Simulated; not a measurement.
# SrTe: a single-point run

The task is a single-point run on SrTe. The structure is shown as the input types it.

Program: an electronic-structure code. Level of theory: density functional or hybrid calculation with the settings of its input, plane waves (as first typed). These are calculated values, not measurements.

## (1) The structure to begin with

Symmetry: Fm-3m, No. 225, cubic system. Conventional cell: a = 6.706 Å, b = 6.706 Å, c = 6.706 Å, α = 90.00°, β = 90.00°, γ = 90.00°. Sr (site symmetry m-3m) is surrounded by 6 Te at 3.35 Å. Te (site symmetry m-3m) is surrounded by 6 Sr at 3.35 Å.

The cell carries a charge of -2 e.

Structure file:

```xyz
2
Lattice="0.0000 3.3528 3.3528 3.3528 0.0000 3.3528 3.3528 3.3528 0.0000" Properties=species:S:1:pos:R:3 pbc="T T T"
Sr    0.0000    0.0000    0.0000
Te    3.3528    3.3528    3.3528
```

## (2) The run

Input file input.yaml:

```yaml
crystal:
  lattice:
    - [0.0, 3.352758202, 3.352758202]
    - [3.352758202, 0.0, 3.352758202]
    - [3.352758202, 3.352758202, 0.0]
  atoms:
    - { symbol: Sr, position: [0.0, 0.0, 0.0] }
    - { symbol: Te, position: [0.5, 0.5, 0.5] }
kpoints:
  mp_grid: { grid: [4, 4, 4] }
hamiltonian:
  xc: pbe
scf:
  occupations: { method: fixed }
  n_extra_bands: 4
  max_iter: 56
output:
  forces: true
  stress: true
  eigenvalues: true
total_charge: -2
```

Run with:

```sh
$ dft run input.yaml --threads 4 --pin off --max-ram 3686MiB --backend cpu --events-out ev --progress --plain --runs-dir out
```

**Question.** How will this run end, and is anything wrong with its input?

The run converged and reported no error, with warnings (band overlap at count, metallic iterate, unresolved pair at count). Its log warns: «a fill by count may have filled part of one level: at k-index 7 the highest filled band, 9.693860 eV, and the lowest empty band, 9.693860 eV, stand 5.329e-15 eV apart ...»

The suspect setting: total_charge is -2. The net charge is not the one intended, so the run treats another number of electrons.

The test: delete total_charge (the default then holds).

Run time: the run behind this (2 atoms in its input) took 0.51 s (wall time) on 4 threads of Arm Neoverse V2. The host was shared, and the program was a development build.
